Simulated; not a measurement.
# C3H9Ga, C2H6Ga, CH3Ga and more: relaxing the atoms and batch of species, part 3 of 4

Aim: for C3H9Ga, C2H6Ga, CH3Ga and more, 10 runs in a chain (relaxing the atoms and batch of species).

DFT PBE0, Gaussian basis def2-TZVPP, and further levels as typed in the inputs.

### Step 9. Relaxing the atoms: C2H7Ga

Contents of input.yaml:

```yaml
relax:
  f_tol: 0.001
  max_steps: 200
crystal:
  periodic: [false, false, false]
  atoms:
    - { symbol: C, position_ang: [1.65676, 0.39811, -1.13782] }
    - { symbol: Ga, position_ang: [0.04508, -0.62578, 0.39642] }
    - { symbol: C, position_ang: [-1.33419, -0.12234, 0.59724] }
    - { symbol: H, position_ang: [0.76499, 0.60462, -1.78991] }
    - { symbol: H, position_ang: [1.61439, 1.08205, -0.2509] }
    - { symbol: H, position_ang: [1.5605, -0.6744, -0.83411] }
    - { symbol: H, position_ang: [0.55962, -0.58262, 1.85975] }
    - { symbol: H, position_ang: [-1.30625, -0.75556, -0.28611] }
    - { symbol: H, position_ang: [-1.28392, 0.93414, 0.27902] }
    - { symbol: H, position_ang: [-2.28546, -0.28393, 1.14441] }
basis:
  gaussian: { orbitals: def2-TZVPP }
hamiltonian:
  xc: pbe0
```

Command:

```
> dft run input.yaml --threads 8 --pin off --max-ram 24576MiB --backend cpu --events-out ev --progress --plain --runs-dir out
```

Standard output:

```text
Warning: RAYON_NUM_THREADS=8 ignored (pool sized by the plan → 8); use --threads N
The last accepted step is kept in <dir> (removed where the run ends without a failure and the disk answers)
Engine: dft, x86_64-unknown-linux-gnu
Functional definition: PBE0
  parameter a = 0.25
  parameter kappa = 0.804
  parameter beta = 0.06672455060314922
  exchange = (1 - a)*pbe_x(kappa = kappa, mu = beta*pi^2/3) + a*exact_x
  correlation = pbe_c(beta = beta)
1186 factors; their error is unknown
mean field evaluation 1: about -54534.8053 eV, gradient 8.0e1 eV
mean field evaluation 2: about -54513.7212 eV, gradient 1.1e2 eV
mean field evaluation 4: about -54547.9744 eV, gradient 9.3e0 eV
mean field evaluation 8: about -54548.1771 eV, gradient 2.1e-1 eV
mean field evaluation 16: about -54548.3576 eV, gradient 4.4e-4 eV
mean field -54548.35763164 eV, -2004.6151687581 hartree, gradient 3.2e-5 eV, S^2 0.000000; 0 other end points of the search recorded, 0 dependent functions left out
the calculation of the forces begins
reference -54548.35766323 eV, -2004.6151699191 hartree; 25, 25 occupied and 183, 183 virtual orbitals, 1186 factors
relax step   1: F+E_penalty+E_count = -54548.35763164 eV  Δ(F+E_penalty+E_count) = +0.000e0 eV  max|allowed force component| = 2.313e1 eV/Å  Δτ_max = 0.0000 Å  (30 SCF iters, accepted)
these checks for a lower state are left out or cut short: starts, cluster_reference, orbital_swaps, neighbouring_geometries, increment
1186 factors; their error is unknown
mean field -54552.58400601 eV, -2004.7704851512 hartree, gradient 1.5e-5 eV, S^2 0.000000; 0 other end points of the search recorded, 0 dependent functions left out
the calculation of the forces begins
reference -54552.58403775 eV, -2004.7704863177 hartree; 25, 25 occupied and 183, 183 virtual orbitals, 1186 factors
relax step   2: F+E_penalty+E_count = -54552.58400601 eV  Δ(F+E_penalty+E_count) = -4.226e0 eV  max|allowed force component| = 9.900e0 eV/Å  Δτ_max = 0.1989 Å  (36 SCF iters, accepted)
these checks for a lower state are left out or cut short: starts, cluster_reference, orbital_swaps, neighbouring_geometries, increment
1186 factors; their error is unknown
mean field evaluation 32: about -54554.9527 eV, gradient 1.4e-4 eV
mean field -54554.95269954 eV, -2004.8575330329 hartree, gradient 1.2e-5 eV, S^2 0.000000; 0 other end points of the search recorded, 0 dependent functions left out
the calculation of the forces begins
reference -54554.95273106 eV, -2004.8575341914 hartree; 25, 25 occupied and 183, 183 virtual orbitals, 1186 factors
relax step   3: F+E_penalty+E_count = -54554.95269954 eV  Δ(F+E_penalty+E_count) = -2.369e0 eV  max|allowed force component| = 2.398e0 eV/Å  Δτ_max = 0.1944 Å  (36 SCF iters, accepted)
[... from here on, the SCF cycles and remarks between the steps are left out ...]
relax step   4: F+E_penalty+E_count = -54556.43665426 eV  Δ(F+E_penalty+E_count) = -1.484e0 eV  max|allowed force component| = 1.714e0 eV/Å  Δτ_max = 0.1949 Å  (35 SCF iters, accepted)
relax step   5: F+E_penalty+E_count = -54557.13900663 eV  Δ(F+E_penalty+E_count) = -7.024e-1 eV  max|allowed force component| = 1.626e0 eV/Å  Δτ_max = 0.1944 Å  (34 SCF iters, accepted)
relax step   6: F+E_penalty+E_count = -54557.28102347 eV  Δ(F+E_penalty+E_count) = -1.420e-1 eV  max|allowed force component| = 5.305e-1 eV/Å  Δτ_max = 0.2000 Å  (29 SCF iters, accepted)
relax step   7: F+E_penalty+E_count = -54557.24353456 eV  Δ(F+E_penalty+E_count) = +3.749e-2 eV  max|allowed force component| = 1.075e0 eV/Å  Δτ_max = 0.1302 Å  (28 SCF iters, rejected (line search))
relax step   8: F+E_penalty+E_count = -54557.31282805 eV  Δ(F+E_penalty+E_count) = -3.180e-2 eV  max|allowed force component| = 6.561e-2 eV/Å  Δτ_max = 0.0634 Å  (29 SCF iters, accepted)
relax step   9: F+E_penalty+E_count = -54557.33017135 eV  Δ(F+E_penalty+E_count) = -1.734e-2 eV  max|allowed force component| = 9.615e-2 eV/Å  Δτ_max = 0.0973 Å  (28 SCF iters, accepted)
relax step  10: F+E_penalty+E_count = -54557.32890368 eV  Δ(F+E_penalty+E_count) = +1.268e-3 eV  max|allowed force component| = 1.521e-1 eV/Å  Δτ_max = 0.0812 Å  (29 SCF iters, rejected (line search))
relax step  11: F+E_penalty+E_count = -54557.33385042 eV  Δ(F+E_penalty+E_count) = -3.679e-3 eV  max|allowed force component| = 3.238e-2 eV/Å  Δτ_max = 0.0406 Å  (28 SCF iters, accepted)
relax step  12: F+E_penalty+E_count = -54557.33489189 eV  Δ(F+E_penalty+E_count) = -1.041e-3 eV  max|allowed force component| = 8.221e-3 eV/Å  Δτ_max = 0.0395 Å  (29 SCF iters, accepted)
relax step  13: F+E_penalty+E_count = -54557.33491369 eV  Δ(F+E_penalty+E_count) = -2.180e-5 eV  max|allowed force component| = 2.059e-3 eV/Å  Δτ_max = 0.0054 Å  (31 SCF iters, accepted)
relax step  14: F+E_penalty+E_count = -54557.33493215 eV  Δ(F+E_penalty+E_count) = -1.847e-5 eV  max|allowed force component| = 5.774e-3 eV/Å  Δτ_max = 0.0090 Å  (30 SCF iters, accepted)
relax step  15: F+E_penalty+E_count = -54557.33476888 eV  Δ(F+E_penalty+E_count) = +1.633e-4 eV  max|allowed force component| = 7.100e-2 eV/Å  Δτ_max = 0.0813 Å  (28 SCF iters, rejected (line search))
relax step  16: F+E_penalty+E_count = -54557.33503425 eV  Δ(F+E_penalty+E_count) = -1.021e-4 eV  max|allowed force component| = 1.268e-2 eV/Å  Δτ_max = 0.0363 Å  (28 SCF iters, accepted)
relax step  17: F+E_penalty+E_count = -54557.33512210 eV  Δ(F+E_penalty+E_count) = -8.785e-5 eV  max|allowed force component| = 2.434e-2 eV/Å  Δτ_max = 0.0419 Å  (29 SCF iters, accepted)
relax step  18: F+E_penalty+E_count = -54557.33516694 eV  Δ(F+E_penalty+E_count) = -4.483e-5 eV  max|allowed force component| = 2.431e-2 eV/Å  Δτ_max = 0.0123 Å  (30 SCF iters, accepted)
relax step  19: F+E_penalty+E_count = -54557.33528715 eV  Δ(F+E_penalty+E_count) = -1.202e-4 eV  max|allowed force component| = 2.685e-2 eV/Å  Δτ_max = 0.0329 Å  (29 SCF iters, accepted)
relax step  20: F+E_penalty+E_count = -54557.33535030 eV  Δ(F+E_penalty+E_count) = -6.315e-5 eV  max|allowed force component| = 4.843e-2 eV/Å  Δτ_max = 0.0426 Å  (29 SCF iters, accepted)
relax step  21: F+E_penalty+E_count = -54557.33534922 eV  Δ(F+E_penalty+E_count) = +1.077e-6 eV  max|allowed force component| = 4.353e-2 eV/Å  Δτ_max = 0.0087 Å  (30 SCF iters, rejected (line search))
relax step  22: F+E_penalty+E_count = -54557.33547970 eV  Δ(F+E_penalty+E_count) = -1.294e-4 eV  max|allowed force component| = 2.611e-2 eV/Å  Δτ_max = 0.0043 Å  (30 SCF iters, accepted)
relax step  23: F+E_penalty+E_count = -54557.33557093 eV  Δ(F+E_penalty+E_count) = -9.123e-5 eV  max|allowed force component| = 1.828e-3 eV/Å  Δτ_max = 0.0132 Å  (30 SCF iters, accepted)
relax step  24: F+E_penalty+E_count = -54557.33577858 eV  Δ(F+E_penalty+E_count) = -2.076e-4 eV  max|allowed force component| = 2.420e-2 eV/Å  Δτ_max = 0.0536 Å  (29 SCF iters, accepted)
relax step  25: F+E_penalty+E_count = -54557.33469455 eV  Δ(F+E_penalty+E_count) = +1.084e-3 eV  max|allowed force component| = 1.798e-1 eV/Å  Δτ_max = 0.0953 Å  (28 SCF iters, rejected (line search))
relax step  26: F+E_penalty+E_count = -54557.31846195 eV  Δ(F+E_penalty+E_count) = +1.732e-2 eV  max|allowed force component| = 4.337e-1 eV/Å  Δτ_max = 0.0334 Å  (29 SCF iters, rejected (line search))
relax step  27: F+E_penalty+E_count = -54557.33587425 eV  Δ(F+E_penalty+E_count) = -9.567e-5 eV  max|allowed force component| = 1.431e-3 eV/Å  Δτ_max = 0.0130 Å  (30 SCF iters, accepted)
relax step  28: F+E_penalty+E_count = -54557.33604892 eV  Δ(F+E_penalty+E_count) = -1.747e-4 eV  max|allowed force component| = 7.614e-3 eV/Å  Δτ_max = 0.0382 Å  (29 SCF iters, accepted)
relax step  29: F+E_penalty+E_count = -54557.33142043 eV  Δ(F+E_penalty+E_count) = +4.628e-3 eV  max|allowed force component| = 3.188e-1 eV/Å  Δτ_max = 0.1449 Å  (29 SCF iters, rejected (line search))
relax step  30: F+E_penalty+E_count = -54557.33611330 eV  Δ(F+E_penalty+E_count) = -6.438e-5 eV  max|allowed force component| = 7.018e-3 eV/Å  Δτ_max = 0.0135 Å  (30 SCF iters, accepted)
relax step  31: F+E_penalty+E_count = -54557.33620557 eV  Δ(F+E_penalty+E_count) = -9.227e-5 eV  max|allowed force component| = 5.585e-2 eV/Å  Δτ_max = 0.0657 Å  (29 SCF iters, accepted)
relax step  32: F+E_penalty+E_count = -54557.33632727 eV  Δ(F+E_penalty+E_count) = -1.217e-4 eV  max|allowed force component| = 2.117e-2 eV/Å  Δτ_max = 0.0104 Å  (30 SCF iters, accepted)
relax step  33: F+E_penalty+E_count = -54557.33640170 eV  Δ(F+E_penalty+E_count) = -7.444e-5 eV  max|allowed force component| = 7.283e-3 eV/Å  Δτ_max = 0.0093 Å  (30 SCF iters, accepted)
relax step  34: F+E_penalty+E_count = -54557.33649590 eV  Δ(F+E_penalty+E_count) = -9.420e-5 eV  max|allowed force component| = 4.432e-2 eV/Å  Δτ_max = 0.0472 Å  (29 SCF iters, accepted)
relax step  35: F+E_penalty+E_count = -54557.33658040 eV  Δ(F+E_penalty+E_count) = -8.450e-5 eV  max|allowed force component| = 2.567e-2 eV/Å  Δτ_max = 0.0083 Å  (30 SCF iters, accepted)
relax step  36: F+E_penalty+E_count = -54557.33670940 eV  Δ(F+E_penalty+E_count) = -1.290e-4 eV  max|allowed force component| = 1.635e-2 eV/Å  Δτ_max = 0.0294 Å  (29 SCF iters, accepted)
relax step  37: F+E_penalty+E_count = -54557.33646437 eV  Δ(F+E_penalty+E_count) = +2.450e-4 eV  max|allowed force component| = 1.118e-1 eV/Å  Δτ_max = 0.0851 Å  (28 SCF iters, rejected (line search))
relax step  38: F+E_penalty+E_count = -54557.33682604 eV  Δ(F+E_penalty+E_count) = -1.166e-4 eV  max|allowed force component| = 8.645e-3 eV/Å  Δτ_max = 0.0327 Å  (29 SCF iters, accepted)
relax step  39: F+E_penalty+E_count = -54557.33614371 eV  Δ(F+E_penalty+E_count) = +6.823e-4 eV  max|allowed force component| = 1.385e-1 eV/Å  Δτ_max = 0.0975 Å  (28 SCF iters, rejected (line search))
relax step  40: F+E_penalty+E_count = -54557.33686890 eV  Δ(F+E_penalty+E_count) = -4.286e-5 eV  max|allowed force component| = 7.539e-3 eV/Å  Δτ_max = 0.0138 Å  (30 SCF iters, accepted)
relax step  41: F+E_penalty+E_count = -54557.33669906 eV  Δ(F+E_penalty+E_count) = +1.698e-4 eV  max|allowed force component| = 5.509e-2 eV/Å  Δτ_max = 0.0495 Å  (29 SCF iters, rejected (line search))
relax step  42: F+E_penalty+E_count = -54557.33693138 eV  Δ(F+E_penalty+E_count) = -6.248e-5 eV  max|allowed force component| = 7.818e-3 eV/Å  Δτ_max = 0.0241 Å  (28 SCF iters, accepted)
relax step  43: F+E_penalty+E_count = -54557.33696005 eV  Δ(F+E_penalty+E_count) = -2.867e-5 eV  max|allowed force component| = 2.033e-2 eV/Å  Δτ_max = 0.0249 Å  (29 SCF iters, accepted)
relax step  44: F+E_penalty+E_count = -54557.33700050 eV  Δ(F+E_penalty+E_count) = -4.044e-5 eV  max|allowed force component| = 2.864e-2 eV/Å  Δτ_max = 0.0188 Å  (30 SCF iters, accepted)
relax step  45: F+E_penalty+E_count = -54557.33701885 eV  Δ(F+E_penalty+E_count) = -1.835e-5 eV  max|allowed force component| = 1.962e-2 eV/Å  Δτ_max = 0.0018 Å  (31 SCF iters, accepted)
relax step  46: F+E_penalty+E_count = -54557.33704924 eV  Δ(F+E_penalty+E_count) = -3.039e-5 eV  max|allowed force component| = 2.082e-3 eV/Å  Δτ_max = 0.0057 Å  (31 SCF iters, accepted)
relax step  47: F+E_penalty+E_count = -54557.33707862 eV  Δ(F+E_penalty+E_count) = -2.939e-5 eV  max|allowed force component| = 2.597e-3 eV/Å  Δτ_max = 0.0151 Å  (29 SCF iters, accepted)
relax step  48: F+E_penalty+E_count = -54557.32549883 eV  Δ(F+E_penalty+E_count) = +1.158e-2 eV  max|allowed force component| = 4.986e-1 eV/Å  Δτ_max = 0.1855 Å  (29 SCF iters, rejected (line search))
relax step  49: F+E_penalty+E_count = -54557.33709293 eV  Δ(F+E_penalty+E_count) = -1.431e-5 eV  max|allowed force component| = 2.269e-3 eV/Å  Δτ_max = 0.0075 Å  (30 SCF iters, accepted)
relax step  50: F+E_penalty+E_count = -54557.33633187 eV  Δ(F+E_penalty+E_count) = +7.611e-4 eV  max|allowed force component| = 1.273e-1 eV/Å  Δτ_max = 0.0921 Å  (28 SCF iters, rejected (line search))
relax step  51: F+E_penalty+E_count = -54557.32936140 eV  Δ(F+E_penalty+E_count) = +7.732e-3 eV  max|allowed force component| = 3.768e-1 eV/Å  Δτ_max = 0.0119 Å  (30 SCF iters, rejected (line search))
relax step  52: F+E_penalty+E_count = -54557.33710217 eV  Δ(F+E_penalty+E_count) = -9.232e-6 eV  max|allowed force component| = 4.770e-4 eV/Å  Δτ_max = 0.0047 Å  (31 SCF iters, accepted)
relax step  53: F+E_penalty+E_count = -54557.33710346 eV  Δ(F+E_penalty+E_count) = -1.289e-6 eV  max|allowed force component| = 3.940e-2 eV/Å  Δτ_max = 0.0463 Å  (29 SCF iters, accepted)
relax step  54: F+E_penalty+E_count = -54557.33715144 eV  Δ(F+E_penalty+E_count) = -4.798e-5 eV  max|allowed force component| = 1.045e-2 eV/Å  Δτ_max = 0.0083 Å  (30 SCF iters, accepted)
relax step  55: F+E_penalty+E_count = -54557.33713780 eV  Δ(F+E_penalty+E_count) = +1.364e-5 eV  max|allowed force component| = 1.566e-2 eV/Å  Δτ_max = 0.0042 Å  (32 SCF iters, rejected (line search))
relax step  56: F+E_penalty+E_count = -54557.33716593 eV  Δ(F+E_penalty+E_count) = -1.449e-5 eV  max|allowed force component| = 1.824e-3 eV/Å  Δτ_max = 0.0020 Å  (31 SCF iters, accepted)
relax step  57: F+E_penalty+E_count = -54557.33717886 eV  Δ(F+E_penalty+E_count) = -1.293e-5 eV  max|allowed force component| = 3.000e-3 eV/Å  Δτ_max = 0.0105 Å  (30 SCF iters, accepted)
relax step  58: F+E_penalty+E_count = -54557.33709868 eV  Δ(F+E_penalty+E_count) = +8.018e-5 eV  max|allowed force component| = 4.997e-2 eV/Å  Δτ_max = 0.0551 Å  (29 SCF iters, rejected (line search))
relax step  59: F+E_penalty+E_count = -54557.33720258 eV  Δ(F+E_penalty+E_count) = -2.372e-5 eV  max|allowed force component| = 1.017e-2 eV/Å  Δτ_max = 0.0269 Å  (29 SCF iters, accepted)
relax step  60: F+E_penalty+E_count = -54557.33720928 eV  Δ(F+E_penalty+E_count) = -6.696e-6 eV  max|allowed force component| = 1.288e-2 eV/Å  Δτ_max = 0.0118 Å  (30 SCF iters, accepted)
relax step  61: F+E_penalty+E_count = -54557.33721809 eV  Δ(F+E_penalty+E_count) = -8.813e-6 eV  max|allowed force component| = 1.098e-2 eV/Å  Δτ_max = 0.0086 Å  (30 SCF iters, accepted)
relax step  62: F+E_penalty+E_count = -54557.33722382 eV  Δ(F+E_penalty+E_count) = -5.729e-6 eV  max|allowed force component| = 9.668e-3 eV/Å  Δτ_max = 0.0175 Å  (30 SCF iters, accepted)
relax step  63: F+E_penalty+E_count = -54557.33695675 eV  Δ(F+E_penalty+E_count) = +2.671e-4 eV  max|allowed force component| = 6.362e-2 eV/Å  Δτ_max = 0.0660 Å  (28 SCF iters, rejected (line search))
relax step  64: F+E_penalty+E_count = -54557.33723721 eV  Δ(F+E_penalty+E_count) = -1.339e-5 eV  max|allowed force component| = 4.892e-3 eV/Å  Δτ_max = 0.0064 Å  (30 SCF iters, accepted)
relax step  65: F+E_penalty+E_count = -54557.33724228 eV  Δ(F+E_penalty+E_count) = -5.069e-6 eV  max|allowed force component| = 1.883e-3 eV/Å  Δτ_max = 0.0040 Å  (31 SCF iters, accepted)
relax step  66: F+E_penalty+E_count = -54557.33724586 eV  Δ(F+E_penalty+E_count) = -3.589e-6 eV  max|allowed force component| = 1.841e-3 eV/Å  Δτ_max = 0.0094 Å  (30 SCF iters, accepted)
relax step  67: F+E_penalty+E_count = -54557.33724810 eV  Δ(F+E_penalty+E_count) = -2.239e-6 eV  max|allowed force component| = 5.161e-3 eV/Å  Δτ_max = 0.0115 Å  (30 SCF iters, accepted)
relax step  68: F+E_penalty+E_count = -54557.33724985 eV  Δ(F+E_penalty+E_count) = -1.742e-6 eV  max|allowed force component| = 3.763e-3 eV/Å  Δτ_max = 0.0023 Å  (30 SCF iters, accepted)
relax step  69: F+E_penalty+E_count = -54557.33725231 eV  Δ(F+E_penalty+E_count) = -2.465e-6 eV  max|allowed force component| = 1.466e-3 eV/Å  Δτ_max = 0.0070 Å  (30 SCF iters, accepted)
relax step  70: F+E_penalty+E_count = -54557.33725381 eV  Δ(F+E_penalty+E_count) = -1.501e-6 eV  max|allowed force component| = 1.526e-3 eV/Å  Δτ_max = 0.0082 Å  (30 SCF iters, accepted)
relax step  71: F+E_penalty+E_count = -54557.33725487 eV  Δ(F+E_penalty+E_count) = -1.054e-6 eV  max|allowed force component| = 1.695e-3 eV/Å  Δτ_max = 0.0081 Å  (30 SCF iters, accepted)
relax step  72: F+E_penalty+E_count = -54557.33725545 eV  Δ(F+E_penalty+E_count) = -5.810e-7 eV  max|allowed force component| = 8.114e-4 eV/Å  Δτ_max = 0.0042 Å  (31 SCF iters, accepted)
relax step  73: F+E_penalty+E_count = -54557.33725581 eV  Δ(F+E_penalty+E_count) = -3.644e-7 eV  max|allowed force component| = 5.905e-4 eV/Å  Δτ_max = 0.0040 Å  (31 SCF iters, accepted)
these checks for a lower state are left out or cut short: starts, cluster_reference, orbital_swaps, neighbouring_geometries, increment
1186 factors; their error is unknown
mean field -54557.33725613 eV, -2004.9451638712 hartree, gradient 1.6e-5 eV, S^2 0.000000; 0 other end points of the search recorded, 0 dependent functions left out
the calculation of the forces begins
reference -54557.33728917 eV, -2004.9451650858 hartree; 25, 25 occupied and 183, 183 virtual orbitals, 1186 factors
relax step  74: F+E_penalty+E_count = -54557.33725613 eV  Δ(F+E_penalty+E_count) = -3.134e-7 eV  max|allowed force component| = 6.460e-4 eV/Å  Δτ_max = 0.0023 Å  (31 SCF iters, accepted)
1186 factors; their error is unknown
mean field evaluation 544: about -54557.0831 eV, gradient 8.2e0 eV
mean field -54557.33725613 eV, -2004.9451638712 hartree, gradient 1.6e-5 eV, S^2 0.000000; 1 other end points of the search recorded, 0 dependent functions left out
the calculation of the forces begins
reference -54557.33728918 eV, -2004.9451650858 hartree; 25, 25 occupied and 183, 183 virtual orbitals, 1186 factors
Total energy: -54557.33728918 eV, -2004.9451650858 hartree
Atom 0 at     1.527997     0.362847    -0.766924 Å, force    -0.000646    -0.000412     0.000355 eV/Å
Atom 1 at     0.243944    -0.378883     0.531666 Å, force     0.000061    -0.000131    -0.000114 eV/Å
Atom 2 at    -1.702351    -0.103335     0.385664 Å, force     0.000157     0.000242     0.000181 eV/Å
Atom 3 at     1.045541     0.933800    -1.560400 Å, force    -0.000252     0.000413    -0.000433 eV/Å
Atom 4 at     2.244363     1.012535    -0.257065 Å, force     0.000401     0.000394     0.000423 eV/Å
Atom 5 at     2.108456    -0.443815    -1.222611 Å, force     0.000414    -0.000473    -0.000343 eV/Å
Atom 6 at     0.798174    -1.229595     1.740919 Å, force     0.000006     0.000147     0.000090 eV/Å
Atom 7 at    -2.215643    -1.067209     0.334440 Å, force    -0.000074    -0.000104    -0.000107 eV/Å
Atom 8 at    -1.982114     0.485995    -0.487726 Å, force    -0.000060    -0.000000    -0.000200 eV/Å
Atom 9 at    -2.076846     0.401951     1.280028 Å, force    -0.000008    -0.000076     0.000149 eV/Å
Dipole moment:    -0.043335     0.066660    -0.094520 e Å
```

It took 3 min on 8 threads of Intel Xeon Platinum 8259CL at 2.50GHz (Skylake/Cascade Lake), shared host; peak memory 0.59 GiB.

Step by step:

| step | energy from step 1 (eV) | largest force component (eV/Å) |
| --- | --- | --- |
| 1 | 0.0000 | 23.1307 |
| 2 | -4.2264 | 9.9001 |
| 3 | -6.5951 | 2.3985 |
| 4 | -8.0790 | 1.7145 |
| 5 | -8.7814 | 1.6263 |
| 6 | -8.9234 | 0.5305 |
| 7 | -8.8859 | 1.0750 |
| 8 | -8.9552 | 0.0656 |
| 9 | -8.9725 | 0.0962 |
| 10 | -8.9713 | 0.1521 |
| 11 | -8.9762 | 0.0324 |
| 12 | -8.9773 | 0.0082 |
| 13 | -8.9773 | 0.0021 |
| 14 | -8.9773 | 0.0058 |
| 15 | -8.9771 | 0.0710 |
| 16 | -8.9774 | 0.0127 |
| 17 | -8.9775 | 0.0243 |
| 18 | -8.9775 | 0.0243 |
| 19 | -8.9777 | 0.0269 |
| 20 | -8.9777 | 0.0484 |
| 21 | -8.9777 | 0.0435 |
| 22 | -8.9778 | 0.0261 |
| 23 | -8.9779 | 0.0018 |
| 24 | -8.9781 | 0.0242 |
| 25 | -8.9771 | 0.1798 |
| 26 | -8.9608 | 0.4337 |
| 27 | -8.9782 | 0.0014 |
| 28 | -8.9784 | 0.0076 |
| 29 | -8.9738 | 0.3188 |
| 30 | -8.9785 | 0.0070 |
| 31 | -8.9786 | 0.0558 |
| 32 | -8.9787 | 0.0212 |
| 33 | -8.9788 | 0.0073 |
| 34 | -8.9789 | 0.0443 |
| 35 | -8.9789 | 0.0257 |
| 36 | -8.9791 | 0.0163 |
| 37 | -8.9788 | 0.1118 |
| 38 | -8.9792 | 0.0086 |
| 39 | -8.9785 | 0.1385 |
| 40 | -8.9792 | 0.0075 |
| 41 | -8.9791 | 0.0551 |
| 42 | -8.9793 | 0.0078 |
| 43 | -8.9793 | 0.0203 |
| 44 | -8.9794 | 0.0286 |
| 45 | -8.9794 | 0.0196 |
| 46 | -8.9794 | 0.0021 |
| 47 | -8.9794 | 0.0026 |
| 48 | -8.9679 | 0.4986 |
| 49 | -8.9795 | 0.0023 |
| 50 | -8.9787 | 0.1273 |
| 51 | -8.9717 | 0.3768 |
| 52 | -8.9795 | 0.0005 |
| 53 | -8.9795 | 0.0394 |
| 54 | -8.9795 | 0.0105 |
| 55 | -8.9795 | 0.0157 |
| 56 | -8.9795 | 0.0018 |
| 57 | -8.9795 | 0.0030 |
| 58 | -8.9795 | 0.0500 |
| 59 | -8.9796 | 0.0102 |
| 60 | -8.9796 | 0.0129 |
| 61 | -8.9796 | 0.0110 |
| 62 | -8.9796 | 0.0097 |
| 63 | -8.9793 | 0.0636 |
| 64 | -8.9796 | 0.0049 |
| 65 | -8.9796 | 0.0019 |
| 66 | -8.9796 | 0.0018 |
| 67 | -8.9796 | 0.0052 |
| 68 | -8.9796 | 0.0038 |
| 69 | -8.9796 | 0.0015 |
| 70 | -8.9796 | 0.0015 |
| 71 | -8.9796 | 0.0017 |
| 72 | -8.9796 | 0.0008 |
| 73 | -8.9796 | 0.0006 |
| 74 | -8.9796 | 0.0006 |

Step 1 is the start. Steps 7, 10, 15, 21, 25, 26, 29, 37 and more were tried and not accepted.

Before: Bond lengths: Ga2–C3 1.482 Å, C1–H4 1.124 Å, C1–H5 1.121 Å, C1–H6 1.119 Å, Ga2–H7 1.552 Å, Ga2–H8 1.519 Å, C3–H8 1.087 Å, C3–H9 1.105 Å, C3–H10 1.109 Å. Angles: Ga2–C3–H8 70.6°, Ga2–C3–H9 104.1°, Ga2–C3–H10 144.6°, H8–C3–H9 108.8°, H8–C3–H10 109.8°, H9–C3–H10 108.7°, C3–Ga2–H7 99.9°, C3–Ga2–H8 42.5°, H7–Ga2–H8 136.1°, H4–C1–H5 108.5°, H4–C1–H6 105.4°, H5–C1–H6 111.5°, Ga2–H8–C3 66.9°.

After: Bond lengths: C1–Ga2 1.971 Å, Ga2–C3 1.971 Å, C1–H4 1.090 Å, C1–H5 1.093 Å, C1–H6 1.093 Å, Ga2–H7 1.579 Å, C3–H8 1.093 Å, C3–H9 1.090 Å, C3–H10 1.093 Å. Angles (14 of 15 angles, heavy atoms first): C1–Ga2–C3 122.8°, C1–Ga2–H7 118.6°, C3–Ga2–H7 118.6°, Ga2–C1–H4 112.8°, Ga2–C1–H5 110.1°, Ga2–C1–H6 110.0°, Ga2–C3–H8 110.1°, Ga2–C3–H9 112.8°, Ga2–C3–H10 110.0°, H4–C1–H5 108.6°, H4–C1–H6 108.5°, H5–C1–H6 106.6°, H8–C3–H9 108.6°, H8–C3–H10 106.6°.

(Part 3 of 4 ends here.)
